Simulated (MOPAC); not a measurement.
# GaNH2ClF (SMILES [NH2][Ga]([F])[Cl]): AM1

Aim: the vertical ionisation energy of GaNH2ClF at AM1, from 2 runs. 

The results are computed with MOPAC 23.2.5.

12 further runs of the same task are left out: 12 set aside as unsound or not needed.

**1. The system as given**

GaNH2ClF has 6 atoms, charge 0, and is taken as a singlet. As SMILES, `[NH2][Ga]([F])[Cl]`. The shape was relaxed beforehand at AM1.

Bond lengths: N1–Ga2 1.752 Å, Ga2–F3 1.705 Å, Ga2–Cl4 2.074 Å, N1–H5 0.991 Å, N1–H6 0.992 Å. Angles: N1–Ga2–F3 117.9°, N1–Ga2–Cl4 116.0°, F3–Ga2–Cl4 126.1°, Ga2–N1–H5 125.3°, Ga2–N1–H6 123.4°, H5–N1–H6 111.3°.

**2. Vibrational wavenumbers at AM1**

File clfgah2n.mop:

```
AM1 SINGLET FORCE THERMO(200,600,200) THREADS=1 AUX(PRECISION=6)
ClFGaH2N, AM1

N     -0.243270 +1     0.899419 +1    -0.044956 +1
Ga     0.279121 +1    -0.771142 +1     0.030494 +1
F      1.596237 +1    -1.151520 +1     1.044448 +1
Cl    -0.784871 +1    -2.109657 +1    -1.142624 +1
H      0.165381 +1     1.649799 +1     0.456201 +1
H     -0.999071 +1     1.210536 +1    -0.606493 +1
```

Launch:

```bash
$ mopac clfgah2n.mop
```

clfgah2n.out:

```text
MOPAC v23.2.5
AM1 CALCULATION RESULTS
[...]
           Empirical Formula: H2 N Ga F Cl  =     6 atoms
      MOLECULAR POINT GROUP   :   Cs
[...]
 DIPOLE           X         Y         Z       TOTAL
 POINT-CHG.    -3.033    -0.022     0.000     3.033
 HYBRID        -0.884     0.084     0.000     0.888
 SUM           -3.917     0.062     0.001     3.917
          GRADIENT NORM =   0.06852
[...]
          ZERO POINT ENERGY      17.642 KCAL/MOL
[...]
 FREQUENCY           106.21         N 1 -- Ga2         +38.3% (445.7%)     14.6%
[...]
 FREQUENCY           116.16         N 1 -- Ga2         +52.2% (151.8%)      0.0%
[...]
 FREQUENCY           788.03         N 1 -- H 5         +56.4% ( 71.4%)      0.0%
[...]
 FREQUENCY          1653.86         N 1 -- H 5         +48.2% ( 58.0%)      3.2%
[...]
 FREQUENCY          3475.85         N 1 -- H 6         +58.8% ( 78.5%)     98.1%
[...]
 FREQUENCY          3526.33         N 1 -- H 5         +59.8% ( 76.0%)     98.7%
[...]
   TEMP. (K)   PARTITION FUNCTION   H.O.F.    ENTHALPY  HEAT CAPACITY ENTROPY
                                   KCAL/MOL   CAL/MOLE    CAL/K/MOL  CAL/K/MOL
 298.00  VIB.     0.2139D+02                  2091.1484    12.6635    13.1041
         ROT.     0.1408D+06                   888.2803     2.9808    26.5390
         INT.     0.3012D+07                  2979.4287    15.6443    39.6432
         TRA.     0.1605D+28                  1480.4672     4.9680    40.7232
         TOT.                      -65.756    4459.8959    20.6123    80.3663
 200.00  VIB.     0.6484D+01                   989.3021     9.5918     8.6613
         ROT.     0.7740D+05                   596.1613     2.9808    25.3504
[...]
           FORCE CONSTANT IN CARTESIAN COORDINATES (Millidynes/A)
    ATOM   CHEMICAL       X               Y               Z
   NUMBER   SYMBOL  FORCE CONSTANT  FORCE CONSTANT  FORCE CONSTANT
      1       N        7.734901        9.010933        1.024944
      2      Ga        2.949707        3.567064        0.315395
      3       F        0.911471        2.704094        0.065303
      4      Cl        0.369230        1.300143        0.033700
      5       H        2.733185        4.955012        0.228996
      6       H        2.537515        5.100293        0.200569
[...]
 * JOB ENDED NORMALLY *
[...]
```

It took 0.08 s on 1 thread of Arm Neoverse V1, shared host.

**3. The doublet cation: a single-point energy at AM1**

File input.mop:

```
DISP CHARGE=1 UHF 1SCF AM1 AUX(PRECISION=9) THREADS=1
ClFGaH2N

N -0.243270 1 0.899419 1 -0.044956 1
Ga 0.279121 1 -0.771142 1 0.030494 1
F 1.596237 1 -1.151520 1 1.044448 1
Cl -0.784871 1 -2.109657 1 -1.142624 1
H 0.165381 1 1.649799 1 0.456201 1
H -0.999071 1 1.210536 1 -0.606493 1
```

Launch:

```bash
$ mopac input.mop
```

input.out:

```text
MOPAC v23.2.5
AM1 CALCULATION RESULTS
[...]
           Empirical Formula: H2 N Ga F Cl  =     6 atoms
      MOLECULAR POINT GROUP   :   Cs
[...]
     SCF FIELD WAS ACHIEVED
[...]
                              SUM =        166.46423 KCAL/MOL = FINAL HEAT OF FORMATION
          TOTAL ENERGY            =      -1143.98138 EV
          ELECTRONIC ENERGY       =      -2289.12661 EV
          CORE-CORE REPULSION     =       1145.14523 EV
          COSMO AREA              =        110.60 SQUARE ANGSTROMS
          COSMO VOLUME            =         94.32 CUBIC ANGSTROMS
          IONIZATION POTENTIAL    =         17.370372 EV
          ALPHA SOMO LUMO (EV)    =        -17.986 -8.372
          BETA  SOMO LUMO (EV)    =        -17.370 -9.809
          NO. OF ALPHA ELECTRONS  =         12
          NO. OF BETA  ELECTRONS  =         11
          MOLECULAR WEIGHT        =        140.2089         POINT GROUP:  Cs
[...]
                             CARTESIAN COORDINATES
   1    N       -0.243270000     0.899419000    -0.044956000
   2   Ga        0.279121000    -0.771142000     0.030494000
   3    F        1.596237000    -1.151520000     1.044448000
   4   Cl       -0.784871000    -2.109657000    -1.142624000
   5    H        0.165381000     1.649799000     0.456201000
   6    H       -0.999071000     1.210536000    -0.606493000
           Empirical Formula: H2 N Ga F Cl  =     6 atoms
      MOLECULAR POINT GROUP   :   Cs
[...]
              NET ATOMIC CHARGES AND DIPOLE CONTRIBUTIONS
  ATOM NO.   TYPE          CHARGE      No. of ELECS.   s-Pop       p-Pop
    1          N          -0.166284        5.1663     1.58201     3.58428
    2         Ga           0.895955        2.1040     0.32075     1.78330
    3          F          -0.229380        7.2294     1.88890     5.34048
    4         Cl          -0.016688        7.0167     1.97327     5.04342
    5          H           0.261565        0.7384     0.73843
    6          H           0.254831        0.7452     0.74517
 DIPOLE           X         Y         Z       TOTAL
 POINT-CHG.    -1.922     5.579    -0.399     5.914
 HYBRID        -0.201     0.937     0.034     0.959
 SUM           -2.124     6.516    -0.365     6.863
[...]
                    (S**2)  =    0.769297
[...]
 * JOB ENDED NORMALLY *
[...]
```

Run time: 0.04 s. Hardware: 1 thread of Arm Neoverse V1, shared host.

**4. Outcome**

At AM1:

```
                                          quantity           value
                     run 2, AM1: heat of formation  -65.8 kcal/mol
            run 2, AM1: lowest harmonic wavenumber        106 cm⁻¹
           run 2, AM1: highest harmonic wavenumber       3526 cm⁻¹
                     run 2, AM1: zero-point energy     73.8 kJ/mol
                      doublet cation: total energy    -42.04054 Eh
        doublet cation: HOMO energy (over α and β)       -17.37 eV
        doublet cation: LUMO energy (over α and β)        -9.81 eV
                 doublet cation: heat of formation  166.5 kcal/mol
                              doublet cation: ⟨S²⟩           0.769
vertical ionisation energy (to the doublet cation)       10.070 eV
```

In words: Removing an electron at fixed nuclei costs 10.07 eV (972 kJ/mol). All 12 modes (run 2, AM1) are real, so the shape is a minimum at this level.
